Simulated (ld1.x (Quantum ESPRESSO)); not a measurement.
# A TM potential for As, from input to tests, part 2 of 2

Do these settings give a usable potential? It is generated, then checked for transferability, scattering, ghosts and hardness.

ld1.x (Quantum ESPRESSO) 7.5; LDA (PZ), scalar-relativistic. The steps go on from the part before.

### 3 Configuration tests

Contents of As.test.in:

```
 &input
   title='As', zed=33., rel=1, dft='PZ', iswitch=2,
   config='[Ar] 3d10 4s1 4p4'
 /
 &test
   file_pseudo='As.UPF', nconf=10,
   configts(1)='4s1 4p4',
   configts(2)='4s2 4p3',
   configts(3)='4s2 4p2',
   configts(4)='4s2 4p1',
   configts(5)='4s2 4p2.5',
   configts(6)='4s2 4p0',
   configts(7)='4s1 4p0',
   configts(8)='4s0 4p5',
   configts(9)='4s1 4p4', lsdts(9)=1,
   configts(10)='4s2 4p3', lsdts(10)=1
 /
```

The run is started by

```
$ ld1.x < As.test.in > As.test.out
```

As.test.out, the pseudopotential blocks:

```text
     ---------------------- Testing the pseudopotential ----------------------

     As
     scalar relativistic calculation

     atomic number is 33.00   valence charge is  5.00
     dft =PZ   lsd =0 sic =0 latt =0  beta=0.20 tr2=1.0E-14
     mesh =1209 r(mesh) =  99.83237 xmin = -7.00 dx = 0.01250

     n l     nl             e AE (Ry)        e PS (Ry)    De AE-PS (Ry)
     1 0     4S   1( 1.00)       -1.14564       -1.14565        0.00000
     2 1     4P   1( 4.00)       -0.43953       -0.43952       -0.00001

     eps = 2.6E-15  iter = 18

     Etot =   -4514.804494 Ry,   -2257.402247 Ha,  -61427.044451 eV
     Etotps =   -16.492344 Ry,      -8.246172 Ha,    -224.389771 eV

     Ekin =       4.739412 Ry,       2.369706 Ha,      64.482991 eV
     Encl =     -22.821103 Ry,     -11.410552 Ha,    -310.496926 eV
     Ehrt =       9.605166 Ry,       4.802583 Ha,     130.684944 eV
     Ecxc =      -8.002745 Ry,      -4.001372 Ha,    -108.882887 eV
     (Ecc =      -4.602064 Ry,      -2.301032 Ha,     -62.614274 eV)
     Epseu=      -0.013075 Ry,      -0.006537 Ha,      -0.177894 eV

     ---------------------- End of pseudopotential test ----------------------

     ---------------------- Testing the pseudopotential ----------------------

     As
     scalar relativistic calculation

     atomic number is 33.00   valence charge is  5.00
     dft =PZ   lsd =0 sic =0 latt =0  beta=0.20 tr2=1.0E-14
     mesh =1209 r(mesh) =  99.83237 xmin = -7.00 dx = 0.01250

     n l     nl             e AE (Ry)        e PS (Ry)    De AE-PS (Ry)
     1 0     4S   1( 2.00)       -1.08063       -1.08001       -0.00061
     2 1     4P   1( 3.00)       -0.39303       -0.39292       -0.00012

     eps = 5.6E-15  iter = 10

     Etot =   -4515.501452 Ry,   -2257.750726 Ha,  -61436.527055 eV
     Etotps =   -17.189124 Ry,      -8.594562 Ha,    -233.869949 eV
     dEtot_ae =      -0.696959 Ry
     dEtot_ps =      -0.696780 Ry,   Delta E=      -0.000178 Ry

     Ekin =       4.245229 Ry,       2.122615 Ha,      57.759287 eV
     Encl =     -23.158190 Ry,     -11.579095 Ha,    -315.083225 eV
     Ehrt =       9.870831 Ry,       4.935415 Ha,     134.299492 eV
     Ecxc =      -8.122081 Ry,      -4.061040 Ha,    -110.506540 eV
     (Ecc =      -4.602064 Ry,      -2.301032 Ha,     -62.614274 eV)
     Epseu=      -0.024913 Ry,      -0.012457 Ha,      -0.338963 eV

     ---------------------- End of pseudopotential test ----------------------

     ---------------------- Testing the pseudopotential ----------------------

     As
     scalar relativistic calculation

     atomic number is 33.00   valence charge is  5.00
     dft =PZ   lsd =0 sic =0 latt =0  beta=0.20 tr2=1.0E-14
     mesh =1209 r(mesh) =  99.83237 xmin = -7.00 dx = 0.01250

     n l     nl             e AE (Ry)        e PS (Ry)    De AE-PS (Ry)
     1 0     4S   1( 2.00)       -1.73510       -1.73466       -0.00044
     2 1     4P   1( 2.00)       -0.99552       -0.99525       -0.00026

     eps = 6.2E-15  iter = 10

     Etot =   -4514.816057 Ry,   -2257.408029 Ha,  -61427.201784 eV
     Etotps =   -16.503874 Ry,      -8.251937 Ha,    -224.546640 eV
     dEtot_ae =      -0.011564 Ry
     dEtot_ps =      -0.011530 Ry,   Delta E=      -0.000034 Ry

     Ekin =       3.760101 Ry,       1.880050 Ha,      51.158776 eV
     Encl =     -19.563079 Ry,      -9.781539 Ha,    -266.169248 eV
     Ehrt =       6.919653 Ry,       3.459826 Ha,      94.146670 eV
     Ecxc =      -7.593449 Ry,      -3.796725 Ha,    -103.314137 eV
     (Ecc =      -4.602064 Ry,      -2.301032 Ha,     -62.614274 eV)
     Epseu=      -0.027099 Ry,      -0.013550 Ha,      -0.368701 eV

     ---------------------- End of pseudopotential test ----------------------

     ---------------------- Testing the pseudopotential ----------------------

     As
     scalar relativistic calculation

     atomic number is 33.00   valence charge is  5.00
     dft =PZ   lsd =0 sic =0 latt =0  beta=0.20 tr2=1.0E-14
     mesh =1209 r(mesh) =  99.83237 xmin = -7.00 dx = 0.01250

     n l     nl             e AE (Ry)        e PS (Ry)    De AE-PS (Ry)
     1 0     4S   1( 2.00)       -2.48256       -2.48436        0.00180
     2 1     4P   1( 1.00)       -1.68735       -1.68868        0.00133

     eps = 7.6E-15  iter =  7

     Etot =   -4513.481142 Ry,   -2256.740571 Ha,  -61409.039328 eV
     Etotps =   -15.168476 Ry,      -7.584238 Ha,    -206.377629 eV
     dEtot_ae =       1.323352 Ry
     dEtot_ps =       1.323868 Ry,   Delta E=      -0.000516 Ry

     Ekin =       2.945116 Ry,       1.472558 Ha,      40.070346 eV
     Encl =     -15.345930 Ry,      -7.672965 Ha,    -208.792017 eV
     Ehrt =       4.232331 Ry,       2.116165 Ha,      57.583792 eV
     Ecxc =      -6.969718 Ry,      -3.484859 Ha,     -94.827843 eV
     (Ecc =      -4.602064 Ry,      -2.301032 Ha,     -62.614274 eV)
     Epseu=      -0.030275 Ry,      -0.015137 Ha,      -0.411907 eV

     ---------------------- End of pseudopotential test ----------------------

     ---------------------- Testing the pseudopotential ----------------------

     As
     scalar relativistic calculation

     atomic number is 33.00   valence charge is  5.00
     dft =PZ   lsd =0 sic =0 latt =0  beta=0.20 tr2=1.0E-14
     mesh =1209 r(mesh) =  99.83237 xmin = -7.00 dx = 0.01250

     n l     nl             e AE (Ry)        e PS (Ry)    De AE-PS (Ry)
     1 0     4S   1( 2.00)       -1.39404       -1.39337       -0.00067
     2 1     4P   1( 2.50)       -0.68113       -0.68085       -0.00028

     eps = 4.3E-15  iter = 11

     Etot =   -4515.234160 Ry,   -2257.617080 Ha,  -61432.890360 eV
     Etotps =   -16.921893 Ry,      -8.460946 Ha,    -230.234083 eV
     dEtot_ae =      -0.429666 Ry
     dEtot_ps =      -0.429549 Ry,   Delta E=      -0.000117 Ry

     Ekin =       4.043729 Ry,       2.021865 Ha,      55.017738 eV
     Encl =     -21.450784 Ry,     -10.725392 Ha,    -291.852778 eV
     Ehrt =       8.383470 Ry,       4.191735 Ha,     114.062923 eV
     Ecxc =      -7.872430 Ry,      -3.936215 Ha,    -107.109870 eV
     (Ecc =      -4.602064 Ry,      -2.301032 Ha,     -62.614274 eV)
     Epseu=      -0.025879 Ry,      -0.012939 Ha,      -0.352096 eV

     ---------------------- End of pseudopotential test ----------------------

     ---------------------- Testing the pseudopotential ----------------------

     As
     scalar relativistic calculation

     atomic number is 33.00   valence charge is  5.00
     dft =PZ   lsd =0 sic =0 latt =0  beta=0.20 tr2=1.0E-14
     mesh =1209 r(mesh) =  99.83237 xmin = -7.00 dx = 0.01250

     n l     nl             e AE (Ry)        e PS (Ry)    De AE-PS (Ry)
     1 0     4S   1( 2.00)       -3.29733       -3.30634        0.00902  !
     2 1     4P   1( 0.00)       -2.44402       -2.45195        0.00792  !

     eps = 1.5E-16  iter =  5

     Etot =   -4511.420230 Ry,   -2255.710115 Ha,  -61380.999204 eV
     Etotps =   -13.103266 Ry,      -6.551633 Ha,    -178.279017 eV
     dEtot_ae =       3.384263 Ry
     dEtot_ps =       3.389078 Ry,   Delta E=      -0.004815 Ry

     Ekin =       1.788363 Ry,       0.894182 Ha,      24.331918 eV
     Encl =     -10.638545 Ry,      -5.319272 Ha,    -144.744773 eV
     Ehrt =       2.065486 Ry,       1.032743 Ha,      28.102372 eV
     Ecxc =      -6.284033 Ry,      -3.142017 Ha,     -85.498628 eV
     (Ecc =      -4.602064 Ry,      -2.301032 Ha,     -62.614274 eV)
     Epseu=      -0.034537 Ry,      -0.017269 Ha,      -0.469906 eV

     ---------------------- End of pseudopotential test ----------------------

     ---------------------- Testing the pseudopotential ----------------------

     As
     scalar relativistic calculation

     atomic number is 33.00   valence charge is  5.00
     dft =PZ   lsd =0 sic =0 latt =0  beta=0.20 tr2=1.0E-14
     mesh =1209 r(mesh) =  99.83237 xmin = -7.00 dx = 0.01250

     n l     nl             e AE (Ry)        e PS (Ry)    De AE-PS (Ry)
     1 0     4S   1( 1.00)       -4.22207       -4.24668        0.02461  !
     2 1     4P   1( 0.00)       -3.30341       -3.32850        0.02508  !

     eps = 1.9E-16  iter =  4

     Etot =   -4507.663458 Ry,   -2253.831729 Ha,  -61329.885714 eV
     Etotps =    -9.330027 Ry,      -4.665013 Ha,    -126.941483 eV
     dEtot_ae =       7.141035 Ry
     dEtot_ps =       7.162317 Ry,   Delta E=      -0.021282 Ry

     Ekin =       0.987695 Ry,       0.493848 Ha,      13.438277 eV
     Encl =      -5.397078 Ry,      -2.698539 Ha,     -73.430982 eV
     Ehrt =       0.537666 Ry,       0.268833 Ha,       7.315319 eV
     Ecxc =      -5.437822 Ry,      -2.718911 Ha,     -73.985340 eV
     (Ecc =      -4.602064 Ry,      -2.301032 Ha,     -62.614274 eV)
     Epseu=      -0.020488 Ry,      -0.010244 Ha,      -0.278758 eV

     ---------------------- End of pseudopotential test ----------------------

     ---------------------- Testing the pseudopotential ----------------------

     As
     scalar relativistic calculation

     atomic number is 33.00   valence charge is  5.00
     dft =PZ   lsd =0 sic =0 latt =0  beta=0.20 tr2=1.0E-14
     mesh =1209 r(mesh) =  99.83237 xmin = -7.00 dx = 0.01250

     n l     nl             e AE (Ry)        e PS (Ry)    De AE-PS (Ry)
     1 0     4S   1( 0.00)       -1.20546       -1.20577        0.00031
     2 1     4P   1( 5.00)       -0.48248       -0.48248       -0.00000

     eps = 6.4E-15  iter = 18

     Etot =   -4514.089864 Ry,   -2257.044932 Ha,  -61417.321426 eV
     Etotps =   -15.777497 Ry,      -7.888748 Ha,    -214.663779 eV
     dEtot_ae =       0.714629 Ry
     dEtot_ps =       0.714847 Ry,   Delta E=      -0.000218 Ry

     Ekin =       5.276681 Ry,       2.638340 Ha,      71.792902 eV
     Encl =     -22.540414 Ry,     -11.270207 Ha,    -306.677959 eV
     Ehrt =       9.381960 Ry,       4.690980 Ha,     127.648065 eV
     Ecxc =      -7.895723 Ry,      -3.947862 Ha,    -107.426787 eV
     (Ecc =      -4.602064 Ry,      -2.301032 Ha,     -62.614274 eV)

     ---------------------- End of pseudopotential test ----------------------

     ---------------------- Testing the pseudopotential ----------------------

     As
     scalar relativistic calculation

     atomic number is 33.00   valence charge is  5.00
     dft =PZ   lsd =1 sic =0 latt =0  beta=0.20 tr2=1.0E-14
     mesh =1209 r(mesh) =  99.83237 xmin = -7.00 dx = 0.01250

     n l     nl             e AE (Ry)        e PS (Ry)    De AE-PS (Ry)
     1 0     4S   1( 1.00)       -1.20574       -1.20641        0.00067
     2 1     4P   1( 3.00)       -0.49196       -0.49207        0.00011
     1 0     4S   2( 0.00)       -1.04100       -1.04072       -0.00028
     2 1     4P   2( 1.00)       -0.35157       -0.35160        0.00003

     eps = 2.7E-15  iter = 16

     Etot =   -4514.913056 Ry,   -2257.456528 Ha,  -61428.521512 eV
     Etotps =   -16.601320 Ry,      -8.300660 Ha,    -225.872466 eV
     dEtot_ae =      -0.108562 Ry
     dEtot_ps =      -0.108976 Ry,   Delta E=       0.000414 Ry

     Ekin =       4.784589 Ry,       2.392295 Ha,      65.097653 eV
     Encl =     -22.889967 Ry,     -11.444983 Ha,    -311.433866 eV
     Ehrt =       9.647190 Ry,       4.823595 Ha,     131.256713 eV
     Ecxc =      -8.130196 Ry,      -4.065098 Ha,    -110.616948 eV
     (Ecc =      -4.602064 Ry,      -2.301032 Ha,     -62.614274 eV)
     Epseu=      -0.012937 Ry,      -0.006469 Ha,      -0.176018 eV

     ---------------------- End of pseudopotential test ----------------------

     ---------------------- Testing the pseudopotential ----------------------

     As
     scalar relativistic calculation

     atomic number is 33.00   valence charge is  5.00
     dft =PZ   lsd =1 sic =0 latt =0  beta=0.20 tr2=1.0E-14
     mesh =1209 r(mesh) =  99.83237 xmin = -7.00 dx = 0.01250

     n l     nl             e AE (Ry)        e PS (Ry)    De AE-PS (Ry)
     1 0     4S   1( 1.00)       -1.12438       -1.12426       -0.00012
     2 1     4P   1( 3.00)       -0.43605       -0.43608        0.00003
     1 0     4S   2( 1.00)       -0.98387       -0.98310       -0.00077
     2 1     4P   2( 0.00)       -0.30100       -0.30090       -0.00011

     eps = 5.5E-16  iter =  9

     Etot =   -4515.598786 Ry,   -2257.799393 Ha,  -61437.851342 eV
     Etotps =   -17.286611 Ry,      -8.643306 Ha,    -235.196328 eV
     dEtot_ae =      -0.794292 Ry
     dEtot_ps =      -0.794267 Ry,   Delta E=      -0.000025 Ry

     Ekin =       4.297847 Ry,       2.148923 Ha,      58.475181 eV
     Encl =     -23.261714 Ry,     -11.630857 Ha,    -316.491741 eV
     Ehrt =       9.946066 Ry,       4.973033 Ha,     135.323117 eV
     Ecxc =      -8.243862 Ry,      -4.121931 Ha,    -112.163456 eV
     (Ecc =      -4.602064 Ry,      -2.301032 Ha,     -62.614274 eV)
     Epseu=      -0.024948 Ry,      -0.012474 Ha,      -0.339429 eV

     ---------------------- End of pseudopotential test ----------------------
```

Excitation and ionisation energies from 4s1 4p4, with the error of the potential. Spin-polarised rows fill open shells by Hund's rule and count from the unpolarised reference. The frozen-core shift comes from a second all-electron run, not shown, with the core orbitals held at their reference shape; it is that run's ΔE less the relaxed one.

| valence configuration | charge | ΔE all-electron (eV) | error AE − PS (meV) | frozen-core shift (meV) |
| --- | --- | --- | --- | --- |
| 4s2 4p3 | 0 | -9.483 | -2.4 | +6.4 |
| 4s2 4p2 | +1 | -0.157 | -0.5 | +1.7 |
| 4s2 4p1 | +2 | 18.005 | -7.0 | +15 |
| 4s2 4p2.5 | +0.5 | -5.846 | -1.6 | +3.6 |
| 4s2 4p0 | +3 | 46.045 | -66 | +94 |
| 4s1 4p0 | +4 | 97.159 | -290 | +418 |
| 4s0 4p5 | 0 | 9.723 | -3.0 | +6.8 |
| 4s1 4p4 (spin-polarised) | 0 | -1.477 | +5.6 | +15 |
| 4s2 4p3 (spin-polarised) | 0 | -10.807 | -0.3 | +14 |

### 4 Logarithmic derivatives

Taken from the files of the generation run. The phase is arctan(r·u′/u) with u = r·R, unwrapped, with energies in Ry. A pole is an energy at which the radial function vanishes at the test radius. The pseudo phase is shifted by a multiple of π to meet the all-electron one at the reference energy. Levels narrower than the energy grid can be missing from the poles. The last column is the largest difference on the grid between −1 and +1 Ry.

```tsv
channel	radius (bohr)	reference (Ry)	poles AE	poles PS	window around the reference with phases within 0.05 rad (Ry)	largest difference near zero (rad)
s	1.54	-1.15	none	none	the whole range	0.004
p	1.54	-0.44	none	4.95	below 0.9	0.044
```

Phases (rad) along the scan:

| E (Ry) | p AE | p PS | s AE | s PS |
| --- | --- | --- | --- | --- |
| -3.00 | 1.142 | 1.131 | 0.941 | 0.938 |
| -2.52 | 1.099 | 1.089 | 0.829 | 0.827 |
| -2.04 | 1.043 | 1.036 | 0.669 | 0.668 |
| -1.56 | 0.971 | 0.966 | 0.436 | 0.435 |
| -1.08 | 0.873 | 0.870 | 0.109 | 0.109 |
| -0.60 | 0.734 | 0.734 | -0.276 | -0.276 |
| -0.12 | 0.535 | 0.534 | -0.624 | -0.626 |
| 0.36 | 0.252 | 0.239 | -0.880 | -0.884 |
| 0.84 | -0.107 | -0.151 | -1.057 | -1.061 |
| 1.32 | -0.471 | -0.549 | -1.179 | -1.184 |
| 1.80 | -0.763 | -0.861 | -1.267 | -1.272 |
| 2.28 | -0.969 | -1.077 | -1.332 | -1.337 |
| 2.76 | -1.112 | -1.225 | -1.383 | -1.388 |
| 3.24 | -1.214 | -1.332 | -1.424 | -1.429 |
| 3.72 | -1.289 | -1.414 | -1.457 | -1.462 |
| 4.20 | -1.347 | -1.481 | -1.485 | -1.490 |
| 4.68 | -1.392 | -1.540 | -1.509 | -1.514 |

### 5 Plane-wave convergence, by spherical Bessel functions

A separate test, outside the generator: the pseudo-atom's Hamiltonian at the reference potential is diagonalised in spherical Bessel functions j_l(qr) that vanish at 20 bohr, with q² up to the cutoff.

All-electron valence levels (Ry): 4s -1.1456, 4p -0.4395. The lowest levels of each channel (Ry) by cutoff; the last column sums, over occupied levels, occupation times the distance from the level at 400 Ry. A positive value at high cutoff is not a bound level.

| cutoff (Ry) | s #1 | s #2 | p #1 | d #1 | f #1 | Σ f·Δε (mRy) |
| --- | --- | --- | --- | --- | --- | --- |
| 8 | -53.9841 | -1.0165 | -0.4004 | 0.0619 | 0.1146 | 285.8 |
| 18 | -188.3192 | -1.1332 | -0.4069 | 0.0619 | 0.1146 | 142.8 |
| 35 | -263.4587 | -1.1410 | -0.4174 | 0.0618 | 0.1146 | 93.0 |
| 55 | -269.9213 | -1.1447 | -0.4366 | 0.0618 | 0.1146 | 12.7 |
| 60 | -273.6508 | -1.1447 | -0.4381 | 0.0618 | 0.1146 | 6.7 |
| 90 | -283.5648 | -1.1455 | -0.4391 | 0.0618 | 0.1146 | 1.9 |
| 110 | -284.0671 | -1.1456 | -0.4394 | 0.0618 | 0.1146 | 0.8 |
| 140 | -285.6352 | -1.1456 | -0.4394 | 0.0618 | 0.1146 | 0.6 |
| 400 | -286.6269 | -1.1457 | -0.4395 | 0.0618 | 0.1146 | 0.0 |

The sum stays within 10 mRy from 60 Ry and within 1 mRy from 110 Ry. The sum leaves out empty levels, which can need more. Ghost test: ghost state, bound below the all-electron valence or empty levels of the same l: s at -3899.8 eV.

### 6 Results

The summary covers parts 1 to 2.

| quantity | value |
| --- | --- |
| cutoffs for 10 and 1 mRy, occupied levels | 60 Ry and 110 Ry |
| bound ghosts | s at -3899.76 eV |
| largest test error (AE − PS), unpolarised tests | -290 meV, for 4s1 4p0 |
| largest phase difference near zero energy, channels read | 0.044 rad |

In words: It has a bound ghost (s), a state that the atom doesn't have, and that rules the file out. The worst unpolarised test, 4s1 4p0, is off by 290 meV on 97.2 eV; by total energies transferability rates as fair for so large an energy. That test lies far up in energy; among those under 40 eV, nearer to bonding, the largest error is 7.0 meV. It counts as of middling hardness, with 60 Ry needed at the looser tolerance. The slowest occupied level is 4p: taken alone it needs 70 Ry to come within 1 mRy, against 50 Ry for 4s. Of the channels read, p scatters worst near zero energy, by up to 0.04 rad. All of this concerns the isolated atom, not yet a solid.

Run time: the run behind this took 2.1 s of wall time on one thread (processor not recorded).
